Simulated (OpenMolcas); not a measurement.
# triplet C4H12Ge: levels of theory compared

We compute a comparison of 5 runs (U-r2SCAN/6-31G*, UB3LYP/6-31G*, UPBE0/6-31G*, USVWN5/6-31G*, UTPSS/6-31G*) of triplet C4H12Ge. 

Program for the calculation: OpenMolcas 26.06.

1 further run of the same task is left out (it didn't finish).

## Step 1: The system as given

C4H12Ge has 17 atoms, charge 0, and is taken as a triplet. As SMILES of the parent species, `CC(C)C[GeH3]`. Geometry: relaxed at PBE0-D4/def2-TZVP. This is one conformer, not always the lowest. That shape belongs to the parent species and isn't relaxed for this state.

Bond lengths: C1–C2 1.522 Å, C2–C3 1.523 Å, C2–C4 1.528 Å, C4–Ge5 1.962 Å, C1–H6 1.093 Å, C1–H7 1.093 Å, C1–H8 1.095 Å, C2–H9 1.098 Å, C3–H10 1.095 Å, C3–H11 1.093 Å, C3–H12 1.093 Å, C4–H13 1.094 Å, C4–H14 1.096 Å, Ge5–H15 1.540 Å, Ge5–H16 1.540 Å, Ge5–H17 1.542 Å. Some angles: C1–C2–C3 110.6°, C1–C2–C4 112.0°, C3–C2–C4 110.5°, C2–C4–Ge5 115.3°, C1–C2–H9 107.9°, C3–C2–H9 107.8°, C4–C2–H9 108.0°, C2–C1–H6 112.1°, C2–C1–H7 111.0°, C2–C1–H8 110.6°.

## Step 2: The energy at U-r2SCAN/6-31G(d) (spherical functions) (run 1)

geom.xyz

```xyz
17

C     -1.065300     0.017030     1.152400
C      0.340480    -0.122320     0.586260
C      1.025400    -1.359130     1.152850
C      0.339950    -0.164700    -0.940670
Ge    -0.357840     1.442150    -1.825170
H     -1.552680     0.937300     0.820530
H     -1.049160     0.026690     2.244940
H     -1.693240    -0.822160     0.835830
H      0.919680     0.755880     0.900570
H      0.479460    -2.264940     0.870230
H      2.047150    -1.455690     0.777150
H      1.069230    -1.323890     2.244770
H      1.359330    -0.310640    -1.311300
H     -0.243350    -1.023440    -1.291830
H      0.040890     1.437230    -3.312590
H     -1.892890     1.528870    -1.742710
H      0.232900     2.701760    -1.161270
```

mol.inp

```
>>> EXPORT MOLCAS_PRINT=2

&gateway
  baslib
  $CurrDir
  coord
  geom.xyz
  basis
  6-31Gs
  group
  NoSym

&seward
  gridinput
  Grid=UltraFine
  End of Grid

&scf
  uhf
  spin
  3
  ksdft
  2
  1.0 MGGA_X_R2SCAN
  1.0 MGGA_C_R2SCAN
  thresholds
  1e-10 1e-07 1e-07 1e-05
  prorbitals
  1
```

The basis set 6-31G* is read from a file made from the Basis Set Exchange's data (not shown).

On the command line:

```console
$ export MOLCAS_MEM=1860
$ pymolcas mol.inp > mol.log
```

Standard output:

```text
--- Start Module: gateway ---
[...]
--- Stop Module: gateway /rc=_RC_ALL_IS_WELL_ ---
--- Start Module: seward ---
[...]
      Basis functions          112
--- Stop Module: seward /rc=_RC_ALL_IS_WELL_ ---
[...]
--- Start Module: scf ---
[...]
       Convergence after  23 Iterations
[...]
::    Total KS-DFT energy                           -2235.9565211407
[...]
      Total spin, S                                     1.0016623909
[...]
      Dipole Moment (debye):
      Origin of the operator (angstrom)=   -0.1422    0.6510   -0.8330
                   X=  1.4278E+00               Y= -3.6958E+00               Z=  3.2470E+00           Total=  5.1226E+00
      Quadrupole Moment (debye*angstrom):
[...]
--- Stop Module: scf /rc=_RC_ALL_IS_WELL_ ---
[...]
```

It took 4.1 min on 1 thread of AMD EPYC 7R43 (Zen 3), shared host; peak memory 0.67 GiB.

## Step 3: A single-point energy at UB3LYP/6-31G(d) (spherical functions) (run 2)

mol.xyz

```xyz
17

C     -1.065300     0.017030     1.152400
C      0.340480    -0.122320     0.586260
C      1.025400    -1.359130     1.152850
C      0.339950    -0.164700    -0.940670
Ge    -0.357840     1.442150    -1.825170
H     -1.552680     0.937300     0.820530
H     -1.049160     0.026690     2.244940
H     -1.693240    -0.822160     0.835830
H      0.919680     0.755880     0.900570
H      0.479460    -2.264940     0.870230
H      2.047150    -1.455690     0.777150
H      1.069230    -1.323890     2.244770
H      1.359330    -0.310640    -1.311300
H     -0.243350    -1.023440    -1.291830
H      0.040890     1.437230    -3.312590
H     -1.892890     1.528870    -1.742710
H      0.232900     2.701760    -1.161270
```

job.inp

```
* C4H12Ge Kohn-Sham DFT
&gateway
baslib = $CurrDir
coord = mol.xyz
basis = 6-31Gs
group = NoSym
&seward
gridinput
Grid=UltraFine
End of Grid
&scf
uhf
spin = 3
ksdft = B3LYP
thresholds = 1e-10 1e-07 1e-07 1e-05
prorbitals = 1 2
```

The basis set 6-31G* is read from a file made from the Basis Set Exchange's data (not shown).

On the command line:

```console
$ export MOLCAS_MEM=1860
$ pymolcas job.inp > job.log
```

Standard output:

```text
--- Start Module: gateway ---
[...]
--- Stop Module: gateway /rc=_RC_ALL_IS_WELL_ ---
--- Start Module: seward ---
[...]
      Basis functions          112
--- Stop Module: seward /rc=_RC_ALL_IS_WELL_ ---
[...]
--- Start Module: scf ---
[...]
       Convergence after  25 Iterations
[...]
::    Total KS-DFT energy                           -2236.1301875766
[...]
      Total spin, S                                     1.0008523258
[...]
      Total electronic charge=   68.000000
      Total            charge=   -0.000000
[...]
      Dipole Moment (debye):
      Origin of the operator (angstrom)=   -0.1422    0.6510   -0.8330
                   X=  1.3017E+00               Y= -3.4199E+00               Z=  3.0615E+00           Total=  4.7711E+00
      Quadrupole Moment (debye*angstrom):
[...]
--- Stop Module: scf /rc=_RC_ALL_IS_WELL_ ---
[...]
```

Run time: 2.8 min. Hardware: 1 thread of AMD EPYC 7R43 (Zen 3), shared host; peak memory 0.67 GiB.

## Step 4: The energy at UPBE0/6-31G(d) (spherical functions) (run 3)

calc.input

```
&gateway
baslib=$CurrDir
coord
17
bohr
C     -2.01312524     0.03218204     2.17772039
C      0.64341395    -0.23115130     1.10787084
C      1.93772517    -2.56838347     2.17857076
C      0.64241240    -0.31123789    -1.77760867
Ge    -0.67621960     2.72526853    -3.44907143
H     -2.93413996     1.77124030     1.55057698
H     -1.98262506     0.05043679     4.24232177
H     -3.19975986    -1.55365723     1.57948979
H      1.73794332     1.42840618     1.70183066
H      0.90604809    -4.28011629     1.64449637
H      3.86855284    -2.75085542     1.46860066
H      2.02055186    -2.50178952     4.24200051
H      2.56876141    -0.58702452    -2.47799787
H     -0.45986485    -1.93402130    -2.44120490
H      0.07727090     2.71597108    -6.25988786
H     -3.57704368     2.88914558    -3.29324461
H      0.44011721     5.10558645    -2.19448226
basis=6-31Gs
group=NoSym
&seward
gridinput
Grid=UltraFine
End of Grid
&scf
uhf
spin=3
ksdft=PBE0
thresholds=1e-10 1e-07 1e-07 1e-05
prorbitals=1 1
```

The basis set 6-31G* is read from a file made from the Basis Set Exchange's data (not shown).

On the command line:

```console
$ export MOLCAS_MEM=1860
$ pymolcas calc.input > calc.log
```

Standard output:

```text
--- Start Module: gateway ---
[...]
--- Stop Module: gateway /rc=_RC_ALL_IS_WELL_ ---
--- Start Module: seward ---
[...]
      Basis functions          112
--- Stop Module: seward /rc=_RC_ALL_IS_WELL_ ---
[...]
--- Start Module: scf ---
[...]
       Convergence after  24 Iterations
[...]
::    Total KS-DFT energy                           -2235.6153771864
[...]
      Total spin, S                                     1.0011122067
[...]
      Total electronic charge=   68.000000
      Total            charge=   -0.000000
[...]
      Dipole Moment (debye):
      Origin of the operator (angstrom)=   -0.1422    0.6510   -0.8330
                   X=  1.4113E+00               Y= -3.6336E+00               Z=  3.1930E+00           Total=  5.0389E+00
      Quadrupole Moment (debye*angstrom):
[...]
--- Stop Module: scf /rc=_RC_ALL_IS_WELL_ ---
[...]
```

Wall time 2.5 min (1 thread of AMD EPYC 7R43 (Zen 3), shared host); peak memory 0.67 GiB.

Run 4 isn't shown in full; the table further down has it.

## Step 5: A single-point energy at UTPSS/6-31G(d) (spherical functions) (run 5)

job.inp

```
* C4H12Ge Kohn-Sham DFT
&GATEWAY
BasLib=$CurrDir
Coord
17
angstrom
C       -1.065300       0.017030       1.152400
C        0.340480      -0.122320       0.586260
C        1.025400      -1.359130       1.152850
C        0.339950      -0.164700      -0.940670
Ge      -0.357840       1.442150      -1.825170
H       -1.552680       0.937300       0.820530
H       -1.049160       0.026690       2.244940
H       -1.693240      -0.822160       0.835830
H        0.919680       0.755880       0.900570
H        0.479460      -2.264940       0.870230
H        2.047150      -1.455690       0.777150
H        1.069230      -1.323890       2.244770
H        1.359330      -0.310640      -1.311300
H       -0.243350      -1.023440      -1.291830
H        0.040890       1.437230      -3.312590
H       -1.892890       1.528870      -1.742710
H        0.232900       2.701760      -1.161270
Basis=6-31Gs
Group=NoSym
&SEWARD
GridInput
Grid=UltraFine
End of Grid
&SCF
UHF
Spin=3
KSDFT=2
1.0 MGGA_X_TPSS
1.0 MGGA_C_TPSS
Thresholds=1e-10 1e-07 1e-07 1e-05
PrOrbitals=1 2
```

The basis set 6-31G* is read from a file made from the Basis Set Exchange's data (not shown).

On the command line:

```console
$ export MOLCAS_MEM=1860
$ pymolcas job.inp > job.log
```

Standard output:

```text
--- Start Module: gateway ---
[...]
--- Stop Module: gateway /rc=_RC_ALL_IS_WELL_ ---
--- Start Module: seward ---
[...]
      Basis functions          112
--- Stop Module: seward /rc=_RC_ALL_IS_WELL_ ---
[...]
--- Start Module: scf ---
[...]
       Convergence after  27 Iterations
[...]
::    Total KS-DFT energy                           -2236.0918912126
[...]
      Total spin, S                                     1.0009520398
[...]
      Total electronic charge=   68.000000
      Total            charge=   -0.000000
[...]
      Dipole Moment (debye):
      Origin of the operator (angstrom)=   -0.1422    0.6510   -0.8330
                   X=  1.3830E+00               Y= -3.6414E+00               Z=  3.2031E+00           Total=  5.0430E+00
      Quadrupole Moment (debye*angstrom):
[...]
--- Stop Module: scf /rc=_RC_ALL_IS_WELL_ ---
[...]
```

Wall time 5.3 min (1 thread of AMD EPYC 7R43 (Zen 3), shared host); peak memory 0.66 GiB.

## Step 6: Overview of the runs

| run | level | energy (Eh) | dipole moment (D) | HOMO energy (eV) | ⟨S²⟩ | wall time |
| --- | --- | --- | --- | --- | --- | --- |
| 1 | U-r2SCAN/6-31G* (spherical functions) | -2235.956521 | 5.12 | -0.41 | 2.005 | 4.1 min |
| 2 | UB3LYP/6-31G* (spherical functions) | -2236.130188 | 4.77 | -0.77 | 2.003 | 2.8 min |
| 3 | UPBE0/6-31G* (spherical functions) | -2235.615377 | 5.04 | -0.97 | 2.003 | 2.5 min |
| 4 | USVWN5/6-31G* (spherical functions) | -2231.391714 | 4.37 | -0.40 | 2.001 | 2.5 min |
| 5 | UTPSS/6-31G* (spherical functions) | -2236.091891 | 5.04 | -0.25 | 2.003 | 5.3 min |

## Step 7: Results

| quantity | value |
| --- | --- |
| run 5: total energy | -2236.09189 Eh |
| run 5: dipole moment | 5.04 D |
| run 5: HOMO energy (highest over α and β) | -0.25 eV |
| run 5: ⟨S²⟩ | 2.003 |

The dipole moment (its size) runs from 4.37 D (USVWN5/6-31G*) to 5.12 D (U-r2SCAN/6-31G*). Totals of different functionals can't be ranked against each other. All runs together took 17 min, the longest 5.3 min.
